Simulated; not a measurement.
# C₂H₃F₂GaO: geometry optimisation

The task: find the minimum of C₂H₃F₂GaO nearest to the start.

Program: an electronic-structure code. Level of theory: RKS PBE-D4/def2-SVP. These are calculated values, not measurements.

### 1 The system as given

SMILES `F[C]1(F)O[CH2][GaH]1`, 9 atoms, charge 0, spin multiplicity 1.

Atoms are counted from 1 here; the program's logs count them from 0.

Bond lengths: F1–C2 1.378 Å, C2–F3 1.358 Å, C2–O4 1.394 Å, C2–Ga6 2.052 Å, O4–C5 1.451 Å, C5–Ga6 2.027 Å, C5–H7 1.110 Å, C5–H8 1.112 Å, Ga6–H9 1.578 Å. Angles: F1–C2–F3 105.8°, F1–C2–O4 110.3°, F1–C2–Ga6 115.2°, F3–C2–O4 109.2°, F3–C2–Ga6 124.3°, O4–C2–Ga6 90.6°, C2–O4–C5 108.9°, O4–C5–Ga6 90.0°, O4–C5–H7 109.8°, O4–C5–H8 111.3°, Ga6–C5–H7 119.0°, Ga6–C5–H8 116.5°, H7–C5–H8 108.7°, C2–Ga6–C5 69.1°, C2–Ga6–H9 146.1°, C5–Ga6–H9 144.6°.

As a file:

```
F     1.15221   -1.71032    0.75779
C     1.03243   -0.37730    0.43053
F     2.26012    0.16677    0.63566
O     0.68926   -0.23934   -0.91342
C    -0.70247    0.16028   -1.00449
Ga   -0.73235    0.50699    0.99277
H    -0.80306    1.01906   -1.70120
H    -1.33868   -0.67400   -1.37318
H    -1.55747    1.14787    2.17555
```

### 2 Relaxation

input.yaml

```yaml
crystal:
  periodic: [false, false, false]
  atoms:
    - { symbol: F, position_ang: [1.152211, -1.710322, 0.757788] }
    - { symbol: C, position_ang: [1.032432, -0.377302, 0.430533] }
    - { symbol: F, position_ang: [2.260123, 0.166767, 0.635663] }
    - { symbol: O, position_ang: [0.689263, -0.239342, -0.913422] }
    - { symbol: C, position_ang: [-0.70247, 0.160278, -1.004491] }
    - { symbol: Ga, position_ang: [-0.732353, 0.506993, 0.992774] }
    - { symbol: H, position_ang: [-0.803064, 1.019059, -1.701202] }
    - { symbol: H, position_ang: [-1.338675, -0.673998, -1.373179] }
    - { symbol: H, position_ang: [-1.557467, 1.147866, 2.175545] }
basis:
  gaussian: { orbitals: def2-SVP }
hamiltonian:
  xc: pbe
  dispersion: d4
output:
  forces: true
relax:
  f_tol: 0.003
  max_steps: 120
```

The run is started by

```
$ dft run input.yaml --threads 1 --pin off --max-ram 2560MiB --backend cpu --events-out ev --progress --plain --runs-dir out
```

The log of the run:

```text
Warning: RAYON_NUM_THREADS=1 ignored (pool sized by the plan → 1); use --threads N
The last accepted step is kept in <dir> (removed where the run ends without a failure and the disk answers)
Engine: dft, aarch64-unknown-linux-gnu
Functional definition: PBE
  parameter kappa = 0.804
  parameter beta = 0.06672455060314922
  exchange = pbe_x(kappa = kappa, mu = beta*pi^2/3)
  correlation = pbe_c(beta = beta)
1284 factors; their error is unknown
mean field evaluation 1: about -61940.5467 eV, gradient 6.3e1 eV
mean field evaluation 2: about -61850.1663 eV, gradient 1.8e2 eV
mean field evaluation 4: about -61948.1363 eV, gradient 1.0e1 eV
mean field evaluation 8: about -61948.3938 eV, gradient 2.0e-1 eV
mean field evaluation 16: about -61948.3223 eV, gradient 1.6e-3 eV
mean field -61948.32227829 eV, -2276.5588536460 hartree, gradient 5.7e-5 eV, S^2 0.000000; 0 other end points of the search recorded, 0 dependent functions left out
the calculation of the forces begins
reference -61948.32231289 eV, -2276.5588549178 hartree; 36, 36 occupied and 81, 81 virtual orbitals, 1284 factors
relax step   1: F+E_penalty+E_count = -61948.51940541 eV  Δ(F+E_penalty+E_count) = +0.000e0 eV  max|allowed force component| = 1.516e-2 eV/Å  Δτ_max = 0.0000 Å  (28 SCF iters, accepted)
these checks for a lower state are left out or cut short: starts, cluster_reference, orbital_swaps, neighbouring_geometries, increment
1284 factors; their error is unknown
mean field -61948.32229763 eV, -2276.5588543571 hartree, gradient 6.2e-6 eV, S^2 0.000000; 0 other end points of the search recorded, 0 dependent functions left out
the calculation of the forces begins
reference -61948.32233224 eV, -2276.5588556288 hartree; 36, 36 occupied and 81, 81 virtual orbitals, 1284 factors
relax step   2: F+E_penalty+E_count = -61948.51942849 eV  Δ(F+E_penalty+E_count) = -2.308e-5 eV  max|allowed force component| = 6.077e-3 eV/Å  Δτ_max = 0.0014 Å  (23 SCF iters, accepted)
these checks for a lower state are left out or cut short: starts, cluster_reference, orbital_swaps, neighbouring_geometries, increment
1284 factors; their error is unknown
mean field -61948.32229822 eV, -2276.5588543785 hartree, gradient 7.7e-6 eV, S^2 0.000000; 0 other end points of the search recorded, 0 dependent functions left out
the calculation of the forces begins
reference -61948.32233282 eV, -2276.5588556503 hartree; 36, 36 occupied and 81, 81 virtual orbitals, 1284 factors
relax step   3: F+E_penalty+E_count = -61948.51943395 eV  Δ(F+E_penalty+E_count) = -5.458e-6 eV  max|allowed force component| = 3.181e-3 eV/Å  Δτ_max = 0.0012 Å  (22 SCF iters, accepted)
these checks for a lower state are left out or cut short: starts, cluster_reference, orbital_swaps, neighbouring_geometries, increment
1284 factors; their error is unknown
mean field evaluation 32: about -61948.3938 eV, gradient 2.1e-1 eV
mean field -61948.32230035 eV, -2276.5588544568 hartree, gradient 8.9e-6 eV, S^2 0.000000; 0 other end points of the search recorded, 0 dependent functions left out
the calculation of the forces begins
reference -61948.32233496 eV, -2276.5588557286 hartree; 36, 36 occupied and 81, 81 virtual orbitals, 1284 factors
relax step   4: F+E_penalty+E_count = -61948.51943753 eV  Δ(F+E_penalty+E_count) = -3.575e-6 eV  max|allowed force component| = 1.417e-3 eV/Å  Δτ_max = 0.0016 Å  (23 SCF iters, accepted)
1284 factors; their error is unknown
mean field -61948.32230035 eV, -2276.5588544568 hartree, gradient 8.8e-6 eV, S^2 0.000000; 1 other end points of the search recorded, 0 dependent functions left out
the calculation of the forces begins
reference -61948.32233496 eV, -2276.5588557286 hartree; 36, 36 occupied and 81, 81 virtual orbitals, 1284 factors
Total energy: -61948.51947213 eV, -2276.5661003863 hartree
Atom 0 at     1.151173    -1.709033     0.759120 Å, force     0.000428    -0.001417     0.000957 eV/Å
Atom 1 at     1.032141    -0.376303     0.430319 Å, force    -0.000143     0.001063    -0.000907 eV/Å
Atom 2 at     2.260056     0.166905     0.633865 Å, force     0.001156     0.000141    -0.000225 eV/Å
Atom 3 at     0.688789    -0.241264    -0.913700 Å, force     0.000049    -0.000755    -0.000142 eV/Å
Atom 4 at    -0.701893     0.161101    -1.004374 Å, force     0.000061    -0.000799     0.000506 eV/Å
Atom 5 at    -0.731371     0.508558     0.992640 Å, force    -0.001128     0.000657     0.000533 eV/Å
Atom 6 at    -0.800870     1.018377    -1.702707 Å, force    -0.000152     0.001182    -0.000379 eV/Å
Atom 7 at    -1.339431    -0.672763    -1.371621 Å, force    -0.000023     0.000029    -0.000587 eV/Å
Atom 8 at    -1.558595     1.144422     2.176467 Å, force    -0.000248    -0.000101     0.000245 eV/Å
Dipole moment:    -0.613461     0.288545     0.117745 e Å
```

Run time: 23 s. Hardware: 1 thread of Arm Neoverse V1, shared host; peak memory 0.16 GiB.

Energy and force along the way:

| step | energy from step 1 (eV) | largest force component (eV/Å) |
| --- | --- | --- |
| 1 | 0.0000 | 0.0152 |
| 2 | 0.0000 | 0.0061 |
| 3 | 0.0000 | 0.0032 |
| 4 | 0.0000 | 0.0014 |

Bond lengths before and after, largest changes first:

| bond | before (Å) | after (Å) | change (Å) |
| --- | --- | --- | --- |
| C2–Ga6 | 2.052 | 2.052 | -0.001 |
| C2–F3 | 1.358 | 1.358 | -0.000 |
| C5–H7 | 1.110 | 1.110 | -0.000 |
| O4–C5 | 1.451 | 1.451 | -0.000 |
| C2–O4 | 1.394 | 1.394 | -0.000 |
| Ga6–H9 | 1.578 | 1.578 | -0.000 |
| C5–Ga6 | 2.027 | 2.027 | -0.000 |
| F1–C2 | 1.378 | 1.378 | +0.000 |

### 3 Outcome

```
             quantity      value
        energy gained  0.0000 eV
root mean square move    0.002 Å
        dipole moment     3.30 D
```

In words: Bond lengths: F1–C2 1.378 Å, C2–F3 1.358 Å, C2–O4 1.394 Å, C2–Ga6 2.052 Å, O4–C5 1.451 Å, C5–Ga6 2.027 Å, C5–H7 1.110 Å, C5–H8 1.112 Å, Ga6–H9 1.578 Å. Angles: F1–C2–F3 105.8°, F1–C2–O4 110.2°, F1–C2–Ga6 115.2°, F3–C2–O4 109.2°, F3–C2–Ga6 124.3°, O4–C2–Ga6 90.6°, C2–O4–C5 108.9°, O4–C5–Ga6 90.0°, O4–C5–H7 109.8°, O4–C5–H8 111.2°, Ga6–C5–H7 119.1°, Ga6–C5–H8 116.5°, H7–C5–H8 108.7°, C2–Ga6–C5 69.1°, C2–Ga6–H9 146.1°, C5–Ga6–H9 144.7°. No frequencies were computed here.
